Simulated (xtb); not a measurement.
**CH6F2Si2 (SMILES F[SiH2]C[SiH2]F): GFN2-xTB**

Aim: the adiabatic electron affinity of CH6F2Si2 at GFN2-xTB, from 2 runs. 

The calculation is run with xtb 6.7.1.

### 1 The structure to begin with

The species is CH6F2Si2 (11 atoms), meant as a singlet with charge 0. As SMILES, `F[SiH2]C[SiH2]F`. The shape comes from a force field and isn't a relaxed structure. This is one conformer, not always the lowest. The run starts from this shape.

Bond lengths: F1–Si2 1.576 Å, Si2–C3 1.812 Å, C3–Si4 1.926 Å, Si4–F5 1.542 Å, Si2–H6 1.497 Å, Si2–H7 1.490 Å, C3–H8 1.102 Å, C3–H9 1.120 Å, Si4–H10 1.472 Å, Si4–H11 1.450 Å. Some angles: F1–Si2–C3 106.8°, Si2–C3–Si4 105.7°, C3–Si4–F5 107.9°, F1–Si2–H6 110.4°, F1–Si2–H7 107.5°, C3–Si2–H6 110.9°, C3–Si2–H7 111.3°, Si2–C3–H8 113.9°, Si2–C3–H9 115.1°, Si4–C3–H8 106.2°.

### 2 A geometry optimisation at GFN2-xTB

The input, .CHRG:

```
0
```

The input, .UHF:

```
0
```

The input, geom.xyz:

```xyz
11

F     -2.63560    -1.00040     0.20530
Si    -1.29350    -0.55940    -0.49330
C     -0.20540     0.07070     0.81160
Si     1.45640     0.50560    -0.05960
F      2.42620     1.04760     1.01020
H     -1.56240     0.49550    -1.52150
H     -0.71150    -1.76480    -1.14800
H      0.03990    -0.67440     1.58600
H     -0.59480     0.96180     1.36660
H      1.16720     1.55420    -1.05130
H      1.97880    -0.69350    -0.68540
```

The run is started by

```console
$ xtb --opt --json -- geom.xyz > out.txt
```

Log:

```text
* xtb version 6.7.1
   ID    Z sym.   atoms
    1    9 F      1, 5
    2   14 Si     2, 4
    3    6 C      3
    4    1 H      6-11

           -------------------------------------------------
          |                Calculation Setup                |
           -------------------------------------------------

          program call               : xtb --opt --json -- geom.xyz
          coordinate file            : geom.xyz
          omp threads                :                     1

molecular fragmentation (1/2 indicates fragments):
11111121112
# atoms in fragment 1/2:     9     2
 fragment masses (1/2) :      110.21        2.02
CMA distance (Bohr)    :   3.362
constraining FC (au)   :  0.0500

           -------------------------------------------------
          |                 G F N 2 - x T B                 |
           -------------------------------------------------

      * Hamiltonian:
        H0-scaling (s, p, d)           1.850000    2.230000    2.230000
        zeta-weighting                 0.500000
      * Dispersion:
        s8                             2.700000
        a1                             0.520000
        a2                             5.000000
        s9                             5.000000
      * Repulsion:
        kExp                           1.500000    1.000000
        rExp                           1.000000
      * Coulomb:
        alpha                          2.000000
        third order                    shell-resolved
        anisotropic                    true
        a3                             3.000000
        a5                             4.000000
        cn-shift                       1.200000
        cn-exp                         4.000000
        max-rad                        5.000000

          ...................................................
          :                      SETUP                      :
          :.................................................:
          :  # basis functions                  38          :
          :  # atomic orbitals                  36          :
          :  # shells                           18          :
          :  # electrons                        32          :
          :  max. iterations                   250          :
          :  Hamiltonian                  GFN2-xTB          :
          :  restarted?                      false          :
          :  GBSA solvation                  false          :
          :  PC potential                    false          :
          :  electronic temp.          300.0000000     K    :
          :  accuracy                    1.0000000          :
          :  -> integral cutoff          0.2500000E+02      :
          :  -> integral neglect         0.1000000E-07      :
          :  -> SCF convergence          0.1000000E-05 Eh   :
          :  -> wf. convergence          0.1000000E-03 e    :
          :  Broyden damping             0.4000000          :
          :  net charge                          0          :
          :  unpaired electrons                  0          :
          ...................................................

 iter      E             dE          RMSdq      gap      omega  full diag
   1    -18.2328793 -0.182329E+02  0.762E+00    6.93       0.0  T
   2    -18.3546465 -0.121767E+00  0.362E+00    5.52       1.0  T
   3    -18.3613948 -0.674825E-02  0.316E+00    6.23       1.0  T
[... 10 lines of this table left out ...]
  14    -18.3691991 -0.127546E-09  0.158E-04    5.89     190.7  T

   *** convergence criteria satisfied after 14 iterations ***

         #    Occupation            Energy/Eh            Energy/eV
      -------------------------------------------------------------
         1        2.0000           -0.8754737             -23.8229
       ...           ...                  ...                  ...
        10        2.0000           -0.5148033             -14.0085
        11        2.0000           -0.5054502             -13.7540
        12        2.0000           -0.4745310             -12.9126
[... 8 lines of this table left out ...]
        21                         -0.1443552              -3.9281
       ...                                ...                  ...
        36                          1.1844148              32.2296
      -------------------------------------------------------------
                  HL-Gap            0.2164995 Eh            5.8913 eV
             Fermi-level           -0.2982653 Eh           -8.1162 eV

 SCC (total)                   0 d,  0 h,  0 min,  0.008 sec
 SCC setup                      ...        0 min,  0.000 sec (  1.396%)
 Dispersion                     ...        0 min,  0.000 sec (  0.709%)
 classical contributions        ...        0 min,  0.000 sec (  0.289%)
 integral evaluation            ...        0 min,  0.001 sec ( 13.679%)
 iterations                     ...        0 min,  0.005 sec ( 57.202%)
 molecular gradient             ...        0 min,  0.002 sec ( 25.531%)
 printout                       ...        0 min,  0.000 sec (  1.050%)

[... 3 lines left out ...]
         :: total energy             -18.238752893782 Eh    ::
[... 39 lines left out ...]
          :   energy convergence         0.5000000E-05 Eh   :
          :   grad. convergence          0.1000000E-02 Eh/α :
[... 26 lines left out ...]
 * total energy  :   -18.2387529 Eh     change       -0.1114202E-09 Eh
[... 16 lines left out ...]
 * total energy  :   -18.2470691 Eh     change       -0.8316165E-02 Eh
[... 16 lines left out ...]
 * total energy  :   -18.2502819 Eh     change       -0.3212799E-02 Eh
[... 16 lines left out ...]
 * total energy  :   -18.2510732 Eh     change       -0.7913177E-03 Eh
[... 16 lines left out ...]
 * total energy  :   -18.2513247 Eh     change       -0.2514938E-03 Eh
[... 16 lines left out ...]
 * total energy  :   -18.2514271 Eh     change       -0.1024809E-03 Eh
[... 18 lines left out ...]
 * total energy  :   -18.2514765 Eh     change       -0.4936059E-04 Eh
[... 17 lines left out ...]
 * total energy  :   -18.2514945 Eh     change       -0.1798727E-04 Eh
[... 17 lines left out ...]
 * total energy  :   -18.2515023 Eh     change       -0.7807145E-05 Eh
[... 17 lines left out ...]
 * total energy  :   -18.2515047 Eh     change       -0.2360713E-05 Eh
[... 4 lines left out ...]
   *** GEOMETRY OPTIMIZATION CONVERGED AFTER 10 ITERATIONS ***
[... 2 lines left out ...]
 total energy gain   :        -0.0127518 Eh       -8.0019 kcal/mol
[... 15 lines left out ...]
 final structure:
[... 40 lines left out ...]
          |                Final Singlepoint                |
[... 18 lines left out ...]
          :  -> SCF convergence          0.1000000E-05 Eh   :
          :  -> wf. convergence          0.1000000E-03 e    :
[... 10 lines left out ...]
   *** convergence criteria satisfied after 3 iterations ***
[... 16 lines left out ...]
 SCC (total)                   0 d,  0 h,  0 min,  0.005 sec
 SCC setup                      ...        0 min,  0.000 sec (  1.361%)
 Dispersion                     ...        0 min,  0.000 sec (  0.596%)
 classical contributions        ...        0 min,  0.000 sec (  0.255%)
 integral evaluation            ...        0 min,  0.001 sec ( 22.031%)
 iterations                     ...        0 min,  0.001 sec ( 29.294%)
 molecular gradient             ...        0 min,  0.002 sec ( 43.793%)
 printout                       ...        0 min,  0.000 sec (  2.398%)

         :::::::::::::::::::::::::::::::::::::::::::::::::::::
         ::                     SUMMARY                     ::
         :::::::::::::::::::::::::::::::::::::::::::::::::::::
         :: total energy             -18.251504665913 Eh    ::
         :: gradient norm              0.000238286749 Eh/a0 ::
         :: HOMO-LUMO gap              5.891577023084 eV    ::
         ::.................................................::
         :: SCC energy               -18.372030623828 Eh    ::
         :: -> isotropic ES            0.051806056295 Eh    ::
         :: -> anisotropic ES          0.001646121518 Eh    ::
         :: -> anisotropic XC          0.001931156673 Eh    ::
         :: -> dispersion             -0.006550089407 Eh    ::
         :: repulsion energy           0.120525957914 Eh    ::
         :: add. restraining           0.000000000000 Eh    ::
         :: total charge              -0.000000000000 e     ::
         :::::::::::::::::::::::::::::::::::::::::::::::::::::

           -------------------------------------------------
          |                Property Printout                |
           -------------------------------------------------

    * Orbital Energies and Occupations

         #    Occupation            Energy/Eh            Energy/eV
      -------------------------------------------------------------
         1        2.0000           -0.8530016             -23.2114
       ...           ...                  ...                  ...
         4        2.0000           -0.6671488             -18.1540
         5        2.0000           -0.5569616             -15.1557
         6        2.0000           -0.5121204             -13.9355
[... 20 lines of this table left out ...]
        27                          0.1821067               4.9554
       ...                                ...                  ...
        36                          1.0126686              27.5561
      -------------------------------------------------------------
                  HL-Gap            0.2165115 Eh            5.8916 eV
             Fermi-level           -0.3055141 Eh           -8.3135 eV

     #   Z          covCN         q      C6AA      α(0)
     1   9 F        0.705    -0.278    12.087     4.105
     2  14 Si       3.477     0.537   100.654    19.471
     3   6 C        3.601    -0.264    26.573     7.455
[... 7 lines of this table left out ...]
    11   1 H        0.920    -0.083     5.007     3.500

 Mol. C6AA /au·bohr⁶  :       1897.722033
 Mol. C8AA /au·bohr⁸  :      69935.968416
 Mol. α(0) /au        :         73.506157

Wiberg/Mayer (AO) data.
largest (>0.10) Wiberg bond orders for each atom

 ---------------------------------------------------------------------------
     #   Z sym  total        # sym  WBO       # sym  WBO       # sym  WBO
 ---------------------------------------------------------------------------
     1   9 F    1.182 --     2 Si   1.087
     2  14 Si   3.814 --     1 F    1.087     3 C    0.920     7 H    0.890
                             6 H    0.890
     3   6 C    3.971 --     9 H    0.971     8 H    0.971     2 Si   0.920
                             4 Si   0.920
     4  14 Si   3.814 --     5 F    1.087     3 C    0.920    11 H    0.890
                            10 H    0.890
     5   9 F    1.182 --     4 Si   1.087
     6   1 H    0.993 --     2 Si   0.890
     7   1 H    0.993 --     2 Si   0.890
     8   1 H    0.998 --     3 C    0.971
     9   1 H    0.998 --     3 C    0.971
    10   1 H    0.993 --     4 Si   0.890
    11   1 H    0.993 --     4 Si   0.890
 ---------------------------------------------------------------------------

Topologies differ in total number of bonds
Writing topology from bond orders to xtbtopo.mol

molecular dipole:
                 x           y           z       tot (Debye)
 q only:        0.163      -0.066      -0.841
   full:        0.129      -0.050      -0.669       1.737
molecular quadrupole (traceless):
                xx          xy          yy          xz          yz          zz
 q only:       -6.153      -4.214       2.728      -1.593      -0.725       3.426
  q+dip:       -9.287      -6.735       5.068      -2.164      -1.340       4.219
   full:       -8.154      -5.710       3.942      -2.025      -1.044       4.212

           -------------------------------------------------
          |                Geometry Summary                 |
           -------------------------------------------------

      molecular mass/u    :      112.2261841
   center of mass at/Å    :       -0.0238101       0.0055456       0.1571197
  moments of inertia/u·Å² :        0.4483634E+02   0.4676186E+03   0.4974018E+03
rotational constants/cm⁻¹ :        0.3759814E+00   0.3604996E-01   0.3389138E-01

 * 10 selected distances

     #   Z          #   Z                                           value/Å
     1   9 F        2  14 Si                                      1.6134821
     2  14 Si       3   6 C                                       1.8901233 (max)
     3   6 C        4  14 Si                                      1.8900193
     4  14 Si       5   9 F                                       1.6135050
     2  14 Si       6   1 H                                       1.4552671
     2  14 Si       7   1 H                                       1.4553345
     3   6 C        8   1 H                                       1.0917788
     3   6 C        9   1 H                                       1.0917106 (min)
     4  14 Si      10   1 H                                       1.4552005
     4  14 Si      11   1 H                                       1.4552899

 * 4 distinct bonds (by element types)

   Z      Z             #   av. dist./Å        max./Å        min./Å
   1 H    6 C           2     1.0917447     1.0917788     1.0917106
   1 H   14 Si          4     1.4552730     1.4553345     1.4552005
   6 C   14 Si          2     1.8900713     1.8901233     1.8900193
   9 F   14 Si          2     1.6134936     1.6135050     1.6134821

optimized geometry written to: xtbopt.xyz

           -------------------------------------------------
          | TOTAL ENERGY              -18.251504665913 Eh   |
          | GRADIENT NORM               0.000238286749 Eh/α |
          | HOMO-LUMO GAP               5.891577023084 eV   |
           -------------------------------------------------

------------------------------------------------------------------------
------------------------------------------------------------------------
 total:
 * wall-time:     0 d,  0 h,  0 min,  0.084 sec
 *  cpu-time:     0 d,  0 h,  0 min,  0.084 sec
 * ratio c/w:     1.000 speedup
 SCF:
 * wall-time:     0 d,  0 h,  0 min,  0.008 sec
 *  cpu-time:     0 d,  0 h,  0 min,  0.008 sec
 * ratio c/w:     1.000 speedup
 ANC optimizer:
 * wall-time:     0 d,  0 h,  0 min,  0.066 sec
 *  cpu-time:     0 d,  0 h,  0 min,  0.066 sec
 * ratio c/w:     1.000 speedup
```

Standard error:

```text
normal termination of xtb
```

Run time: 0.13 s. Hardware: 1 thread of Intel Xeon Platinum 8488C (Sapphire Rapids), shared host.

Step by step:

```
step  energy from the first frame kept (eV)
   0                                 0.0000
   1                                -0.2263
   2                                -0.3137
   3                                -0.3353
   4                                -0.3421
   5                                -0.3449
   6                                -0.3462
   7                                -0.3467
   8                                -0.3469
   9                                -0.3470
```

After the run. Bond lengths: F1–Si2 1.613 Å, Si2–C3 1.890 Å, C3–Si4 1.890 Å, Si4–F5 1.614 Å, Si2–H6 1.455 Å, Si2–H7 1.455 Å, C3–H8 1.092 Å, C3–H9 1.092 Å, Si4–H10 1.455 Å, Si4–H11 1.455 Å. Some angles: F1–Si2–C3 107.6°, Si2–C3–Si4 115.1°, C3–Si4–F5 107.5°, F1–Si2–H6 104.5°, F1–Si2–H7 104.4°, C3–Si2–H6 112.7°, C3–Si2–H7 112.8°, Si2–C3–H8 108.9°, Si2–C3–H9 108.9°, Si4–C3–H8 108.9°.

(Part 1 of 2 ends here.)
